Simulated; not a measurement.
**ThS: a line through a two-coordinate scan**

Aim: follow the energy of ThS (Fm-3m, No. 225; 2 atoms in the cell) along one coordinate, volume per atom, with the other held at length along [111] over the lengths across it = 1.031.

Program: an electronic-structure code. Level of theory: DFT PBEsol, scalar-relativistic, plane waves, PAW. These are calculated values, not measurements.

## 1. The structure to begin with

Symmetry: Fm-3m, No. 225, cubic system. Conventional cell: a = 5.654 Å, b = 5.654 Å, c = 5.654 Å, α = 90.00°, β = 90.00°, γ = 90.00°. Around Th (site symmetry m-3m) lie 6 S at 2.83 Å. Around S (site symmetry m-3m) lie 6 Th at 2.83 Å.

Structure file:

```cif
data_structure
_symmetry_space_group_name_H-M 'Fm-3m'
_symmetry_Int_Tables_number 225
_cell_length_a 5.6543
_cell_length_b 5.6543
_cell_length_c 5.6543
_cell_angle_alpha 90.000
_cell_angle_beta 90.000
_cell_angle_gamma 90.000
_cell_volume 180.77
loop_
_atom_site_label
_atom_site_type_symbol
_atom_site_symmetry_multiplicity
_atom_site_Wyckoff_symbol
_atom_site_fract_x
_atom_site_fract_y
_atom_site_fract_z
_atom_site_occupancy
Th1 Th 4 b 0.50000 0.00000 0.00000 1
S1 S 4 a 0.00000 0.00000 0.00000 1
```

It is the result of an earlier relaxation at this level (volume 22.60 Å³/atom; gap on the mesh: none (metal)).

## 2. What is varied

The energy is mapped over volume and the cell's shape.

- volume per atom: 9 values from 21.69 to 25.31 Å³
- length along [111] over the lengths across it, relative to the cubic cell: 9 values from 0.886 to 1.128

Nothing else is relaxed (symmetry fixes all fractional coordinates). Energies count from the relaxed crystal. Points are written as (first, second).

## 3. The run at (21.69 Å³, 1.031)

input.yaml

```yaml
crystal:
  lattice:
    - [0.0563248426, 2.8173465379, 2.8173465379]
    - [2.8173465379, 0.0563248426, 2.8173465379]
    - [2.8173465379, 2.8173465379, 0.0563248426]
  atoms:
    - { symbol: Th, position: [0.5, 0.5, 0.5] }
    - { symbol: S, position: [0.0, 0.0, 0.0] }
basis:
  ecutwfc: 420
kpoints:
  mp_grid: { grid: [16, 16, 16] }
hamiltonian:
  xc: pbesol
scf:
  occupations: { method: gaussian, width: 0.15 }
output:
  forces: true
  stress: true
  eigenvalues: true
```

Command:

```sh
> dft run input.yaml --threads 2 --pin off --max-ram 5120MiB --backend cpu --events-out ev --progress --plain --runs-dir out
```

The log of the run, shortened:

```text
Warning: RAYON_NUM_THREADS=2 ignored (pool sized by the plan → 2); use --threads N
[...]
Pseudopotentials: kind: paw
Pseudopotential: Th, paw, valence charge 12, recommended cutoff 420 eV (normal), Th.paw
Pseudopotential: S, paw, valence charge 6, recommended cutoff 420 eV (normal), S.paw
Functional definition: PBEsol
[...]
Crystal: 2 atoms, lattice volume = 43.384 Å³
Basis set: ecut = 420 eV, 875 PW (Γ), exchange–correlation on 54×54×54 points (8 copies of the dense FFT grid, shifted against one another)
Bands: 13, of which v1, the nominal top of the filled ones, is band 9 counted from 1 (8 counted from 0)
Symmetry: 12 space group operations
Space group: R-3m (ITA 166), of the structure as read, at distance tolerance 3.5e-5 Å
k-points: 417 of 4096
[...]
SCF iter   1: F=—  HF=-13944.910150 eV  |F-HF|=—  |Δ(HF+E_count)|=         —  Δρ=3.23e-3  dr2=4.08e-3  ethr=1.77e-3  ⟨swp⟩=5.0  Hψ=28000  notcnv=0
[...]
SCF iter   6: F=-13944.908608 eV  HF=-13944.908608 eV  |F-HF|=2.00e-10  |Δ(HF+E_count)|=   1.52e-8  Δρ=3.16e-6  dr2=3.78e-9  ethr=5.56e-10  ⟨swp⟩=5.0  Hψ=24966  notcnv=0
[...]
SCF converged after 6 iterations
Free energy (F): -13944.908608 eV
[...]
E sigma→0 (E₀):  -13944.901566 eV
Entropy (-TS):   -0.014084 eV (-7.042 meV/atom)
Fermi energy:    15.866981 eV
[...]
--- Forces (eV/Å), atoms counted from 1 ---
  atom   1  Th     0.00000000    -0.00000000     0.00000000
  atom   2  S     -0.00000000    -0.00000000     0.00000000
[...]
--- Stress (GPa, compression-positive) ---
        5.803406      -0.092677      -0.092677
       -0.092677       5.803406      -0.092677
       -0.092677      -0.092677       5.803406
  P = ⅓ Tr σ = 5.8034 GPa (58.034 kbar)
--- Band table (eV; the first three rows and the last of 417) ---
  k-point 0: bands = ["-23.7620", "-1.5168", "-1.4187", "-1.4187", "0.8990", "11.6981", "11.7696", "11.7696", "15.0146", "15.4036", "15.4036", "16.6061", "16.6061"]
[...]
```

Run time: 6.9 s. Hardware: 2 threads of Arm Neoverse V1, shared host; peak memory 0.5 GiB.

On the map this point reads 16 meV/atom.

## 4. Grid point (22.14 Å³, 1.031)

input.yaml, as its differences from that of step 3:

```diff
@@ -2,5 +2,5 @@
   lattice:
-    - [0.0563248426, 2.8173465379, 2.8173465379]
-    - [2.8173465379, 0.0563248426, 2.8173465379]
-    - [2.8173465379, 2.8173465379, 0.0563248426]
+    - [0.0567133732, 2.8367806865, 2.8367806865]
+    - [2.8367806865, 0.0567133732, 2.8367806865]
+    - [2.8367806865, 2.8367806865, 0.0567133732]
   atoms:
```

Command:

```sh
> dft run input.yaml --threads 2 --pin off --max-ram 5120MiB --backend cpu --events-out ev --progress --plain --runs-dir out
```

The log of the run, shortened:

```text
[...]
SCF converged after 6 iterations
Free energy (F): -13944.932508 eV
[...]
E sigma→0 (E₀):  -13944.925282 eV
Entropy (-TS):   -0.014452 eV (-7.226 meV/atom)
Fermi energy:    15.535114 eV
[...]
--- Forces (eV/Å), atoms counted from 1 ---
  atom   1  Th     0.00000000     0.00000000     0.00000000
  atom   2  S     -0.00000000    -0.00000000     0.00000000
[...]
--- Stress (GPa, compression-positive) ---
        2.724578      -0.123921      -0.123921
       -0.123921       2.724578      -0.123921
       -0.123921      -0.123921       2.724578
  P = ⅓ Tr σ = 2.7246 GPa (27.246 kbar)
--- Band table (eV; the first three rows and the last of 417) ---
  k-point 0: bands = ["-24.1691", "-1.9222", "-1.8298", "-1.8298", "0.6109", "11.3768", "11.4492", "11.4492", "14.7054", "15.0877", "15.0877", "16.2588", "16.2588"]
[...]
```

Run time: 7 s. Hardware: 2 threads of Arm Neoverse V1, shared host; peak memory 0.5 GiB.

That is 4.3 meV/atom from the zero.

## 5. A further run, with the input changed

input.yaml, as its differences from that of step 4:

```diff
@@ -6,3 +6,3 @@
   atoms:
-    - { symbol: Th, position: [0.5, 0.5, 0.5] }
+    - { symbol: Th, position: [0.5, 0.5, 0.5], spin: 2.0 }
     - { symbol: S, position: [0.0, 0.0, 0.0] }
@@ -16,5 +16,6 @@
   occupations: { method: gaussian, width: 0.15 }
+  max_iter: 75
 output:
   forces: true
+  eigenvalues: true
   stress: true
-  eigenvalues: true
```

Command:

```sh
> dft run input.yaml --threads 2 --pin off --max-ram 5120MiB --backend cpu --events-out ev --progress --plain --runs-dir out
```

The log of the run:

```text
Error: inconsistent input (magnetization.spin_polarized): false but per-atom `spin:`, `per_species`, `initial_magnetization`, `magnetic_field`, or `spin_locking` is set
```

Run time: 0.02 s. Hardware: 2 threads of Arm Neoverse V1, shared host; peak memory 0.03 GiB.

## 6. Why it ended so

The program refused the input before any cycle. It says: «inconsistent input (magnetization.spin_polarized): false but per-atom `spin:`, `per_species`, `initial_magnetization`, `magnetic_field`, or `spin_locking` is set»

Moments need two spin channels, and the input asks for one.

The cure: make the spin settings agree.

## 7. Grid point (22.60 Å³, 1.031)

input.yaml, as its differences from that of step 4:

```diff
@@ -2,5 +2,5 @@
   lattice:
-    - [0.0567133732, 2.8367806865, 2.8367806865]
-    - [2.8367806865, 0.0567133732, 2.8367806865]
-    - [2.8367806865, 2.8367806865, 0.0567133732]
+    - [0.0570968106, 2.8559600777, 2.8559600777]
+    - [2.8559600777, 0.0570968106, 2.8559600777]
+    - [2.8559600777, 2.8559600777, 0.0570968106]
   atoms:
```

Command:

```sh
> dft run input.yaml --threads 2 --pin off --max-ram 5120MiB --backend cpu --events-out ev --progress --plain --runs-dir out
```

The log of the run, shortened:

```text
Warning: RAYON_NUM_THREADS=2 ignored (pool sized by the plan → 2); use --threads N
[...]
[... 4 set-up lines as earlier in the session ...]
[...]
Crystal: 2 atoms, lattice volume = 45.192 Å³
Basis set: ecut = 420 eV, 881 PW (Γ), exchange–correlation on 54×54×54 points (8 copies of the dense FFT grid, shifted against one another)
Bands: 13, of which v1, the nominal top of the filled ones, is band 9 counted from 1 (8 counted from 0)
[... 1 set-up line as earlier in the session ...]
Space group: R-3m (ITA 166), of the structure as read, at distance tolerance 3.6e-5 Å
k-points: 417 of 4096
[...]
SCF iter   1: F=—  HF=-13944.941433 eV  |F-HF|=—  |Δ(HF+E_count)|=         —  Δρ=3.40e-3  dr2=5.20e-3  ethr=1.77e-3  ⟨swp⟩=4.8  Hψ=27801  notcnv=0
[...]
SCF iter   6: F=-13944.939954 eV  HF=-13944.939954 eV  |F-HF|=7.13e-10  |Δ(HF+E_count)|=   9.87e-9  Δρ=3.52e-6  dr2=5.07e-9  ethr=5.56e-10  ⟨swp⟩=5.0  Hψ=24756  notcnv=0
[...]
SCF converged after 6 iterations
Free energy (F): -13944.939954 eV
[...]
E sigma→0 (E₀):  -13944.932543 eV
Entropy (-TS):   -0.014821 eV (-7.410 meV/atom)
Fermi energy:    15.214493 eV
[...]
--- Forces (eV/Å), atoms counted from 1 ---
  atom   1  Th     0.00000000     0.00000000     0.00000000
  atom   2  S      0.00000000    -0.00000000    -0.00000000
[...]
--- Stress (GPa, compression-positive) ---
       -0.035222      -0.148177      -0.148177
       -0.148177      -0.035222      -0.148177
       -0.148177      -0.148177      -0.035222
  P = ⅓ Tr σ = -0.0352 GPa (-0.352 kbar)
--- Band table (eV; the first three rows and the last of 417) ---
  k-point 0: bands = ["-24.5632", "-2.3142", "-2.2269", "-2.2269", "0.3354", "11.0682", "11.1413", "11.1413", "14.4065", "14.7826", "14.7826", "15.9238", "15.9238"]
[...]
```

Wall time 6.9 s (2 threads of Arm Neoverse V1, shared host); peak memory 0.51 GiB.

On the map this point reads 0.6 meV/atom.

## 8. Grid point (23.05 Å³, 1.031)

input.yaml, as its differences from that of step 7:

```diff
@@ -2,5 +2,5 @@
   lattice:
-    - [0.0570968106, 2.8559600777, 2.8559600777]
-    - [2.8559600777, 0.0570968106, 2.8559600777]
-    - [2.8559600777, 2.8559600777, 0.0570968106]
+    - [0.0574748531, 2.8748696121, 2.8748696121]
+    - [2.8748696121, 0.0574748531, 2.8748696121]
+    - [2.8748696121, 2.8748696121, 0.0574748531]
   atoms:
```

Command:

```sh
> dft run input.yaml --threads 2 --pin off --max-ram 5120MiB --backend cpu --events-out ev --progress --plain --runs-dir out
```

The log of the run, shortened:

```text
[...]
SCF converged after 6 iterations
Free energy (F): -13944.932660 eV
[...]
E sigma→0 (E₀):  -13944.925064 eV
Entropy (-TS):   -0.015193 eV (-7.596 meV/atom)
Fermi energy:    14.904903 eV
[...]
--- Forces (eV/Å), atoms counted from 1 ---
  atom   1  Th    -0.00000000     0.00000000    -0.00000000
  atom   2  S      0.00000000    -0.00000000     0.00000000
[...]
--- Stress (GPa, compression-positive) ---
       -2.505236      -0.166392      -0.166392
       -0.166392      -2.505236      -0.166392
       -0.166392      -0.166392      -2.505236
  P = ⅓ Tr σ = -2.5052 GPa (-25.052 kbar)
--- Band table (eV; the first three rows and the last of 417) ---
  k-point 0: bands = ["-24.9444", "-2.6929", "-2.6102", "-2.6102", "0.0717", "10.7718", "10.8455", "10.8455", "14.1177", "14.4880", "14.4880", "15.6006", "15.6006"]
[...]
```

Run time: 7.2 s. Hardware: 2 threads of Arm Neoverse V1, shared host; peak memory 0.51 GiB.

On the map this point reads 4.2 meV/atom.

## 9. Grid point (23.50 Å³, 1.031)

input.yaml, as its differences from that of step 8:

```diff
@@ -2,5 +2,5 @@
   lattice:
-    - [0.0574748531, 2.8748696121, 2.8748696121]
-    - [2.8748696121, 0.0574748531, 2.8748696121]
-    - [2.8748696121, 2.8748696121, 0.0574748531]
+    - [0.0578481412, 2.8935413388, 2.8935413388]
+    - [2.8935413388, 0.0578481412, 2.8935413388]
+    - [2.8935413388, 2.8935413388, 0.0578481412]
   atoms:
```

Command:

```sh
> dft run input.yaml --threads 2 --pin off --max-ram 5120MiB --backend cpu --events-out ev --progress --plain --runs-dir out
```

The log of the run, shortened:

```text
[...]
SCF converged after 6 iterations
Free energy (F): -13944.912167 eV
[...]
E sigma→0 (E₀):  -13944.904384 eV
Entropy (-TS):   -0.015567 eV (-7.783 meV/atom)
Fermi energy:    14.605389 eV
[...]
--- Forces (eV/Å), atoms counted from 1 ---
  atom   1  Th    -0.00000000     0.00000000    -0.00000000
  atom   2  S      0.00000000     0.00000000    -0.00000000
[...]
--- Stress (GPa, compression-positive) ---
       -4.717261      -0.179264      -0.179264
       -0.179264      -4.717261      -0.179264
       -0.179264      -0.179264      -4.717261
  P = ⅓ Tr σ = -4.7173 GPa (-47.173 kbar)
--- Band table (eV; the first three rows and the last of 417) ---
  k-point 0: bands = ["-25.3137", "-3.0594", "-2.9810", "-2.9810", "-0.1810", "10.4867", "10.5608", "10.5608", "13.8381", "14.2031", "14.2031", "15.1977", "15.2884"]
[...]
```

Run time: 7.1 s. Hardware: 2 threads of Arm Neoverse V1, shared host; peak memory 0.52 GiB.

Energy on the map's scale: 14 meV/atom.

## 10. Point (23.95 Å³, 1.031)

input.yaml, as its differences from that of step 9:

```diff
@@ -2,5 +2,5 @@
   lattice:
-    - [0.0578481412, 2.8935413388, 2.8935413388]
-    - [2.8935413388, 0.0578481412, 2.8935413388]
-    - [2.8935413388, 2.8935413388, 0.0578481412]
+    - [0.058216673, 2.9119751526, 2.9119751526]
+    - [2.9119751526, 0.058216673, 2.9119751526]
+    - [2.9119751526, 2.9119751526, 0.058216673]
   atoms:
```

Command:

```sh
> dft run input.yaml --threads 2 --pin off --max-ram 5120MiB --backend cpu --events-out ev --progress --plain --runs-dir out
```

The log of the run, shortened:

```text
Warning: RAYON_NUM_THREADS=2 ignored (pool sized by the plan → 2); use --threads N
[...]
[... 4 set-up lines as earlier in the session ...]
[...]
Crystal: 2 atoms, lattice volume = 47.904 Å³
Basis set: ecut = 420 eV, 941 PW (Γ), exchange–correlation on 60×60×60 points (8 copies of the dense FFT grid, shifted against one another)
Bands: 13, of which v1, the nominal top of the filled ones, is band 9 counted from 1 (8 counted from 0)
[... 2 set-up lines as earlier in the session ...]
k-points: 417 of 4096
[...]
SCF iter   1: F=—  HF=-13944.881920 eV  |F-HF|=—  |Δ(HF+E_count)|=         —  Δρ=3.71e-3  dr2=7.57e-3  ethr=1.77e-3  ⟨swp⟩=4.5  Hψ=27681  notcnv=0
[...]
SCF iter   6: F=-13944.879861 eV  HF=-13944.879861 eV  |F-HF|=7.69e-10  |Δ(HF+E_count)|=   1.04e-8  Δρ=4.06e-6  dr2=8.87e-9  ethr=5.56e-10  ⟨swp⟩=5.0  Hψ=24810  notcnv=0
[...]
SCF converged after 6 iterations
Free energy (F): -13944.879861 eV
[...]
E sigma→0 (E₀):  -13944.871889 eV
Entropy (-TS):   -0.015943 eV (-7.972 meV/atom)
Fermi energy:    14.315557 eV
[...]
--- Forces (eV/Å), atoms counted from 1 ---
  atom   1  Th     0.00000000     0.00000000    -0.00000000
  atom   2  S      0.00000000    -0.00000000     0.00000000
[...]
--- Stress (GPa, compression-positive) ---
       -6.695989      -0.187460      -0.187460
       -0.187460      -6.695989      -0.187460
       -0.187460      -0.187460      -6.695989
  P = ⅓ Tr σ = -6.6960 GPa (-66.960 kbar)
--- Band table (eV; the first three rows and the last of 417) ---
  k-point 0: bands = ["-25.6713", "-3.4141", "-3.3396", "-3.3396", "-0.4236", "10.2123", "10.2868", "10.2868", "13.5672", "13.9274", "13.9274", "14.7813", "14.9866"]
[...]
```

Run time: 7.2 s. Hardware: 2 threads of Arm Neoverse V1, shared host; peak memory 0.52 GiB.

That is 31 meV/atom from the zero.

## 11. Grid point (24.40 Å³, 1.031)

input.yaml, as its differences from that of step 10:

```diff
@@ -2,5 +2,5 @@
   lattice:
-    - [0.058216673, 2.9119751526, 2.9119751526]
-    - [2.9119751526, 0.058216673, 2.9119751526]
-    - [2.9119751526, 2.9119751526, 0.058216673]
+    - [0.058580597, 2.9301784904, 2.9301784904]
+    - [2.9301784904, 0.058580597, 2.9301784904]
+    - [2.9301784904, 2.9301784904, 0.058580597]
   atoms:
```

Command:

```sh
> dft run input.yaml --threads 2 --pin off --max-ram 5120MiB --backend cpu --events-out ev --progress --plain --runs-dir out
```

The log of the run, shortened:

```text
Warning: RAYON_NUM_THREADS=2 ignored (pool sized by the plan → 2); use --threads N
[...]
[... 4 set-up lines as earlier in the session ...]
[...]
Crystal: 2 atoms, lattice volume = 48.808 Å³
Basis set: ecut = 420 eV, 947 PW (Γ), exchange–correlation on 60×60×60 points (8 copies of the dense FFT grid, shifted against one another)
Bands: 13, of which v1, the nominal top of the filled ones, is band 9 counted from 1 (8 counted from 0)
[... 1 set-up line as earlier in the session ...]
Space group: R-3m (ITA 166), of the structure as read, at distance tolerance 3.7e-5 Å
k-points: 417 of 4096
[...]
SCF iter   1: F=—  HF=-13944.839329 eV  |F-HF|=—  |Δ(HF+E_count)|=         —  Δρ=3.82e-3  dr2=8.56e-3  ethr=1.77e-3  ⟨swp⟩=4.3  Hψ=27587  notcnv=0
[...]
SCF iter   6: F=-13944.836995 eV  HF=-13944.836995 eV  |F-HF|=6.60e-10  |Δ(HF+E_count)|=   9.74e-9  Δρ=4.31e-6  dr2=1.03e-8  ethr=5.56e-10  ⟨swp⟩=5.0  Hψ=24720  notcnv=0
[...]
SCF converged after 6 iterations
Free energy (F): -13944.836995 eV
[...]
E sigma→0 (E₀):  -13944.828834 eV
Entropy (-TS):   -0.016323 eV (-8.161 meV/atom)
Fermi energy:    14.034916 eV
[...]
--- Forces (eV/Å), atoms counted from 1 ---
  atom   1  Th    -0.00000000    -0.00000000     0.00000000
  atom   2  S      0.00000000     0.00000000     0.00000000
[...]
--- Stress (GPa, compression-positive) ---
       -8.464578      -0.191626      -0.191626
       -0.191626      -8.464578      -0.191626
       -0.191626      -0.191626      -8.464578
  P = ⅓ Tr σ = -8.4646 GPa (-84.646 kbar)
--- Band table (eV; the first three rows and the last of 417) ---
  k-point 0: bands = ["-26.0179", "-3.7576", "-3.6867", "-3.6867", "-0.6566", "9.9482", "10.0228", "10.0228", "13.3045", "13.6604", "13.6604", "14.3809", "14.6947"]
[...]
```

It took 7.2 s on 2 threads of Arm Neoverse V1, shared host; peak memory 0.52 GiB.

On the map this point reads 52 meV/atom.

## 12. Point (24.86 Å³, 1.031)

input.yaml, as its differences from that of step 11:

```diff
@@ -2,5 +2,5 @@
   lattice:
-    - [0.058580597, 2.9301784904, 2.9301784904]
-    - [2.9301784904, 0.058580597, 2.9301784904]
-    - [2.9301784904, 2.9301784904, 0.058580597]
+    - [0.0589400547, 2.9481584239, 2.9481584239]
+    - [2.9481584239, 0.0589400547, 2.9481584239]
+    - [2.9481584239, 2.9481584239, 0.0589400547]
   atoms:
```

Command:

```sh
> dft run input.yaml --threads 2 --pin off --max-ram 5120MiB --backend cpu --events-out ev --progress --plain --runs-dir out
```

The log of the run, shortened:

```text
[...]
SCF converged after 6 iterations
Free energy (F): -13944.784696 eV
[...]
E sigma→0 (E₀):  -13944.776342 eV
Entropy (-TS):   -0.016707 eV (-8.354 meV/atom)
Fermi energy:    13.763002 eV
[...]
--- Forces (eV/Å), atoms counted from 1 ---
  atom   1  Th     0.00000000    -0.00000000     0.00000000
  atom   2  S      0.00000000    -0.00000000     0.00000000
[...]
--- Stress (GPa, compression-positive) ---
      -10.043446      -0.192235      -0.192235
       -0.192235     -10.043446      -0.192235
       -0.192235      -0.192235     -10.043446
  P = ⅓ Tr σ = -10.0434 GPa (-100.434 kbar)
--- Band table (eV; the first three rows and the last of 417) ---
  k-point 0: bands = ["-26.3538", "-4.0904", "-4.0228", "-4.0228", "-0.8806", "9.6937", "9.7684", "9.7684", "13.0494", "13.4018", "13.4018", "13.9956", "14.4122"]
[...]
```

It took 7.3 s on 2 threads of Arm Neoverse V1, shared host; peak memory 0.53 GiB.

On the map this point reads 78 meV/atom.

## 13. Point (25.31 Å³, 1.031)

input.yaml, as its differences from that of step 12:

```diff
@@ -2,5 +2,5 @@
   lattice:
-    - [0.0589400547, 2.9481584239, 2.9481584239]
-    - [2.9481584239, 0.0589400547, 2.9481584239]
-    - [2.9481584239, 2.9481584239, 0.0589400547]
+    - [0.0592951807, 2.9659216839, 2.9659216839]
+    - [2.9659216839, 0.0592951807, 2.9659216839]
+    - [2.9659216839, 2.9659216839, 0.0592951807]
   atoms:
```

Command:

```sh
> dft run input.yaml --threads 2 --pin off --max-ram 5120MiB --backend cpu --events-out ev --progress --plain --runs-dir out
```

The log of the run, shortened:

```text
Warning: RAYON_NUM_THREADS=2 ignored (pool sized by the plan → 2); use --threads N
[...]
[... 4 set-up lines as earlier in the session ...]
[...]
Crystal: 2 atoms, lattice volume = 50.616 Å³
Basis set: ecut = 420 eV, 953 PW (Γ), exchange–correlation on 60×60×60 points (8 copies of the dense FFT grid, shifted against one another)
Bands: 13, of which v1, the nominal top of the filled ones, is band 9 counted from 1 (8 counted from 0)
[... 2 set-up lines as earlier in the session ...]
k-points: 417 of 4096
[...]
SCF iter   1: F=—  HF=-13944.726954 eV  |F-HF|=—  |Δ(HF+E_count)|=         —  Δρ=4.04e-3  dr2=1.08e-2  ethr=1.77e-3  ⟨swp⟩=4.2  Hψ=27459  notcnv=0
[...]
SCF iter   6: F=-13944.723979 eV  HF=-13944.723979 eV  |F-HF|=7.09e-11  |Δ(HF+E_count)|=   1.32e-8  Δρ=5.32e-6  dr2=1.60e-8  ethr=5.56e-10  ⟨swp⟩=5.3  Hψ=25463  notcnv=0
[...]
SCF converged after 6 iterations
Free energy (F): -13944.723979 eV
[...]
E sigma→0 (E₀):  -13944.715426 eV
Entropy (-TS):   -0.017105 eV (-8.553 meV/atom)
Fermi energy:    13.499342 eV
[...]
--- Forces (eV/Å), atoms counted from 1 ---
  atom   1  Th    -0.00000000    -0.00000000    -0.00000000
  atom   2  S     -0.00000000    -0.00000000    -0.00000000
[...]
--- Stress (GPa, compression-positive) ---
      -11.450060      -0.189725      -0.189725
       -0.189725     -11.450060      -0.189725
       -0.189725      -0.189725     -11.450060
  P = ⅓ Tr σ = -11.4501 GPa (-114.501 kbar)
--- Band table (eV; the first three rows and the last of 417) ---
  k-point 0: bands = ["-26.6796", "-4.4131", "-4.3484", "-4.3484", "-1.0962", "9.4483", "9.5230", "9.5230", "12.8013", "13.1511", "13.1511", "13.6251", "14.1386"]
[...]
```

It took 7.4 s on 2 threads of Arm Neoverse V1, shared host; peak memory 0.53 GiB.

That is 109 meV/atom from the zero.

## 14. The line in numbers

| volume per atom (Å³) | step | energy (meV/atom) | slope (meV/atom per Å³) | pressure (GPa) |
| --- | --- | --- | --- | --- |
| 21.69 | 3 | 16 | −36 | 5.8 |
| 22.14 | 4 | 4.3 | −17 | 2.7 |
| 22.60 | 7 | 0.6 | 0 | 0.0 |
| 23.05 | 8 | 4.2 | 16 | −2.5 |
| 23.50 | 9 | 14 | 29 | −4.7 |
| 23.95 | 10 | 31 | 42 | −6.7 |
| 24.40 | 11 | 52 | 53 | −8.5 |
| 24.86 | 12 | 78 | 63 | −10.0 |
| 25.31 | 13 | 109 | 71 | −11.4 |

Energies count from the relaxed crystal. Slopes come from the forces and the stress, not from differences of energies.

| run | outcome |
| --- | --- |
| step 5, run with starting moments (against step 4) | refused |

What this shows: Along the line the energy is lowest at 22.60 Å³, 0.6 meV/atom from the zero. Energies and slopes round the minimum, fitted together, put the minimum at 22.589 Å³, with a curvature of about 36 meV/atom per (Å³)². V·d²E/dV² there is about 130 GPa, a bulk modulus under this line's constraint. The highest point, at 25.31 Å³, lies 108 meV/atom above the lowest. This is one cut through a surface in two coordinates; the map's lowest point lies off it. Spin-orbit coupling is left out, which matters for the bands of Th.
